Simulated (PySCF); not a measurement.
# C₂H₈B₂N₂: a tour of settings, part 2 of 2

PySCF 2.14.0. Atoms count from 0.

### 5 Ultraviolet spectrum: wB97X/def2-SVPD

What the job is given:

```
{"job": {"kind": "uv", "xc": "wB97X", "basis": "def2-SVPD", "nstates": 12, "ntriplets": 5, "tda": false, "scf": {"guess": "sap", "level_shift": 0.2}}, "charge": 0, "multiplicity": 1}
C      2.846798    -0.455178     0.128026
C      1.685302    -0.333381     0.409879
B      0.186049    -0.165074     0.754006
N     -0.397811     1.198146     0.175742
B     -1.411113     0.339479    -0.698056
N     -0.743896    -1.020199    -0.214662
H      3.867010    -0.564481    -0.105953
H     -0.084505    -0.324411     1.900399
H      0.272306     1.731556    -0.363789
H     -0.819071     1.817404     0.855262
H     -2.525831     0.443811    -0.303106
H     -1.275083     0.523196    -1.863638
H     -0.235931    -1.515354    -0.936751
H     -1.364903    -1.675986     0.240475
```

Level: TDDFT wB97X/def2-SVPD, vertical, gas phase, core orbitals frozen in the response.

What it wrote:

```text
final grid: 109792 points
cycle   1  E = -235.8995583821  dE =  1.371e+00  |g| = 3.334e+00  |ddm| = 2.819e+02
cycle   2  E = -227.1724947477  dE =  8.727e+00  |g| = 6.311e+00  |ddm| = 2.814e+02
cycle   3  E = -239.4683385602  dE = -1.230e+01  |g| = 1.443e+00  |ddm| = 8.957e+00
cycle   4  E = -239.9378264260  dE = -4.695e-01  |g| = 5.530e-01  |ddm| = 2.480e+00
cycle   5  E = -240.0137383531  dE = -7.591e-02  |g| = 2.593e-01  |ddm| = 1.689e+00
cycle   6  E = -240.0373081512  dE = -2.357e-02  |g| = 9.926e-02  |ddm| = 9.476e-01
cycle   7  E = -240.0408593879  dE = -3.551e-03  |g| = 2.040e-02  |ddm| = 3.439e-01
cycle   8  E = -240.0411150797  dE = -2.557e-04  |g| = 7.489e-03  |ddm| = 1.966e-01
cycle   9  E = -240.0411529238  dE = -3.784e-05  |g| = 2.704e-03  |ddm| = 7.877e-02
cycle  10  E = -240.0411598189  dE = -6.895e-06  |g| = 9.602e-04  |ddm| = 4.213e-02
cycle  11  E = -240.0411608893  dE = -1.070e-06  |g| = 3.966e-04  |ddm| = 1.191e-02
cycle  12  E = -240.0411610888  dE = -1.996e-07  |g| = 1.668e-04  |ddm| = 4.173e-03
cycle  13  E = -240.0411611289  dE = -4.004e-08  |g| = 6.904e-05  |ddm| = 1.767e-03
cycle  14  E = -240.0411611360  dE = -7.180e-09  |g| = 3.604e-05  |ddm| = 6.110e-04
cycle  15  E = -240.0411611376  dE = -1.550e-09  |g| = 1.201e-05  |ddm| = 2.417e-04
cycle  16  E = -240.0411611378  dE = -2.264e-10  |g| = 4.882e-06  |ddm| = 8.910e-05
level shift removed, Fock matrix diagonalised once more
converged SCF energy = -240.0411611378

Static polarisability (au): isotropic 66.748, principal 57.256 59.453 83.534

Singlet excitations
state   eV       nm        f      main configurations
  1   6.3378    195.6   0.00027   H->L+1 0.47, H->L+5 0.34
  2   6.7048    184.9   0.00091   H-1->L+1 0.26, H->L+4 0.23, H-1->L+5 0.20
  3   6.8090    182.1   0.00154   H-1->L+4 0.47, H-1->L 0.16, H-1->L+3 0.14
  4   7.5910    163.3   0.07107   H->L 0.62, H->L+3 0.19
  5   7.8983    157.0   0.09201   H-1->L 0.46, H-1->L+3 0.40
  6   8.2159    150.9   0.14444   H-2->L 0.69, H->L+3 0.09
  7   8.3100    149.2   0.03699   H->L+3 0.34, H-3->L 0.32, H-2->L 0.09
  8   8.3479    148.5   0.00077   H-3->L+1 0.28, H->L+1 0.24, H-2->L+1 0.22
  9   8.6536    143.3   0.00104   H-2->L+1 0.56, H-3->L+1 0.21
 10   8.6636    143.1   0.02725   H->L+2 0.40, H-3->L 0.15, H->L+3 0.11
 11   9.0995    136.3   0.03181   H->L+6 0.42, H-3->L 0.18, H->L+2 0.08
 12   9.1552    135.4   0.55797   H-1->L+1 0.52, H->L+4 0.17

Triplet excitations (Tamm-Dancoff, eV): 5.4304 5.8988 5.9712 6.5425 7.5329
```

Wall time 39 s (1 thread of Arm Neoverse V1, shared host); peak memory 0.81 GiB.

The orbitals next to the gap, with their largest atomic shares:

```csv
orbital,eV,atoms
HOMO−3,-11.35,"B4 21 %, N5 15 %, N3 15 %"
HOMO−2,-10.99,"B4 36 %, H11 23 %, H10 16 %"
HOMO−1,-10.25,"C0 43 %, C1 42 %, H6 4 %"
HOMO,-9.88,"C0 34 %, C1 31 %, B2 10 %"
LUMO,1.87,"B2 29 %, B4 27 %, H13 6 %"
LUMO+1,2.43,"C0 14 %, B2 11 %, C1 10 %"
LUMO+2,2.72,"B4 37 %, B2 24 %, H11 8 %"
```

With each of the 12 states as a Gaussian band of 0.4 eV half-width at 1/e, the curve within the window shown has maxima at 152 nm (ε 10,000), 135 nm (ε 24,000) L/(mol cm). Beyond the last state computed it falls off for lack of states. The curve at chosen wavelengths:

(nm, ε (L/mol/cm)): (131, 13480), (134, 22798), (138, 20535), (141, 12515), (144, 8110), (148, 8723), (151, 10014), (155, 9742), (158, 8426), (161, 6784), (165, 4485), (168, 2903), (171, 1664), (175, 675), (178, 335), (181, 189), (185, 119), (188, 93), (191, 71), (195, 45), (198, 30), (202, 17), (205, 10), (208, 6), (212, 3), (215, 2)

Ground-state properties from the same run:

```csv
property,computed
dipole moment (D),0.13
polarisability (Å³),9.89
HOMO–LUMO gap (eV),11.75
−ε(HOMO) (eV),9.88
```

### 6 Excited states and response: OLYP/STO-3G

Settings changed since step 5:

```diff
@@ -1,2 +1,2 @@
-{"job": {"kind": "uv", "xc": "wB97X", "basis": "def2-SVPD", "nstates": 12, "ntriplets": 5, "tda": false, "scf": {"guess": "sap", "level_shift": 0.2}}, "charge": 0, "multiplicity": 1}
+{"job": {"kind": "uv", "xc": "OLYP", "basis": "STO-3G", "nstates": 6, "ntriplets": 0, "tda": false}, "charge": 0, "multiplicity": 1}
 C      2.846798    -0.455178     0.128026
```

With the program's defaults for keys left out, this is: TDDFT OLYP/STO-3G, vertical, gas phase, core orbitals frozen in the response.

What it wrote:

```text
coarse grid: 11432 points
cycle   1  E = -237.2299693408  dE =  6.019e-01  |g| = 3.428e-01  |ddm| = 4.723e+00
cycle   2  E = -237.1831138836  dE =  4.686e-02  |g| = 5.547e-01  |ddm| = 1.014e+00
cycle   3  E = -237.2486149662  dE = -6.550e-02  |g| = 2.815e-01  |ddm| = 7.744e-01
cycle   4  E = -237.2701906755  dE = -2.158e-02  |g| = 4.086e-02  |ddm| = 2.947e-01
cycle   5  E = -237.2706938172  dE = -5.031e-04  |g| = 4.553e-03  |ddm| = 5.789e-02
cycle   6  E = -237.2707005720  dE = -6.755e-06  |g| = 8.497e-04  |ddm| = 7.283e-03
final grid: 109792 points
cycle   7  E = -237.2363184590  dE = -1.430e-05  |g| = 6.292e-03  |ddm| = 2.201e-02
cycle   8  E = -237.2362816128  dE =  3.685e-05  |g| = 1.314e-02  |ddm| = 2.129e-02
cycle   9  E = -237.2363257131  dE = -4.410e-05  |g| = 4.570e-03  |ddm| = 1.638e-02
cycle  10  E = -237.2363315802  dE = -5.867e-06  |g| = 2.292e-04  |ddm| = 4.782e-03
cycle  11  E = -237.2363315960  dE = -1.582e-08  |g| = 3.580e-05  |ddm| = 3.294e-04
cycle  12  E = -237.2363315964  dE = -3.932e-10  |g| = 4.101e-06  |ddm| = 5.379e-05
converged SCF energy = -237.2363315964

Static polarisability (au): isotropic 29.007, principal 21.301 21.595 44.126

Singlet excitations
state   eV       nm        f      main configurations
  1   7.8921    157.1   0.00172   H->L 0.97
  2   8.4642    146.5   0.00398   H-1->L 0.54, H->L+1 0.46
  3   8.7646    141.5   0.00189   H-1->L+1 0.96
  4   9.2838    133.5   0.00070   H-2->L 0.97
  5   9.5453    129.9   0.00811   H-3->L 0.96
  6   9.8236    126.2   0.00994   H-2->L+1 0.95
```

Wall time 4.2 s (1 thread of Arm Neoverse V1, shared host); peak memory 0.36 GiB.

In short: HOMO -3.90 eV, LUMO 3.87 eV; lowest singlet 7.89 eV.

### 7 Comparing the runs: electronic excitations

Excitations and ground-state properties, with basis size and wall time:

```csv
run,lowest singlet (eV),brightest (eV),f,gap (eV),α (Å³),μ (D),functions,time
wB97X/def2-SVPD,6.34,9.16,0.558,11.75,9.89,0.13,184,39 s
OLYP/STO-3G,7.89,9.82,0.010,7.77,4.30,0.37,38,4.2 s
```

### 8 Outcome

The summary covers parts 1 to 2.

| quantity | value |
| --- | --- |
| 13C shifts against TMS (BLYP/pcJ-1) | 100.8, 89.3 ppm |
| 1H shifts against TMS (BLYP/pcJ-1, means over atoms taken as alike) | 3.65, 3.42, 3.39, 1.97, 1.93, 1.72 ppm |
| 15N shifts against NH3 (BLYP/pcJ-1, means over atoms taken as alike) | 42.3 ppm |
| shieldings of B (BLYP/pcJ-1) | B4 107.7, B2 109.6 ppm |
| largest coupling of the table (KT2/pcseg-1) | 1J(C,H) C0–H6, 214.6 Hz |
| lowest singlet (wB97X/def2-SVPD) | 6.34 eV (196 nm), f = 0.000 |
| brightest single state of those computed | state 12, 9.16 eV, f = 0.558 |
| lowest triplet | 5.43 eV |
| range of the lowest singlet | 6.34 to 7.89 eV |
| property runs in this session | 5, of which 1 failed and 1 gave unsound results |

In words: Single values in the summary come from the first sound run of each kind (BLYP/pcJ-1; wB97X/def2-SVPD; KT2/pcseg-1), which need not be the best level. At BLYP/pcJ-1: The largest span, 321 ppm, is at C1, where the paramagnetic term is -175 ppm. Of the pairs tabulated at KT2/pcseg-1, C0–H6 couples most strongly (214.6 Hz; Fermi contact 215.2 Hz). Couplings across rotatable bonds belong to this one conformer; where others are populated, the observed values are averages. The first singlet state (HOMO→LUMO+1 0.47, HOMO→LUMO+5 0.34) lies at 6.34 eV and is dark; of the 12 states computed, the strongest absorption comes from state 12 at 9.16 eV (the last computed, so partners may be missing). The lowest triplet lies 0.91 eV below the lowest singlet (triplets in Tamm-Dancoff, singlets in full TDDFT). The lowest singlet runs from 6.34 eV (wB97X/def2-SVPD) to 7.89 eV (OLYP/STO-3G), while the orbital gap spans 7.77 to 11.75 eV. A minimal basis can't describe excited states, so its value is no measure of the functional. The lowest state need not be the same one in every run. The runs solved for a few states only, so the brightest column depends on that window. Couplings from bases without tight functions are rough.
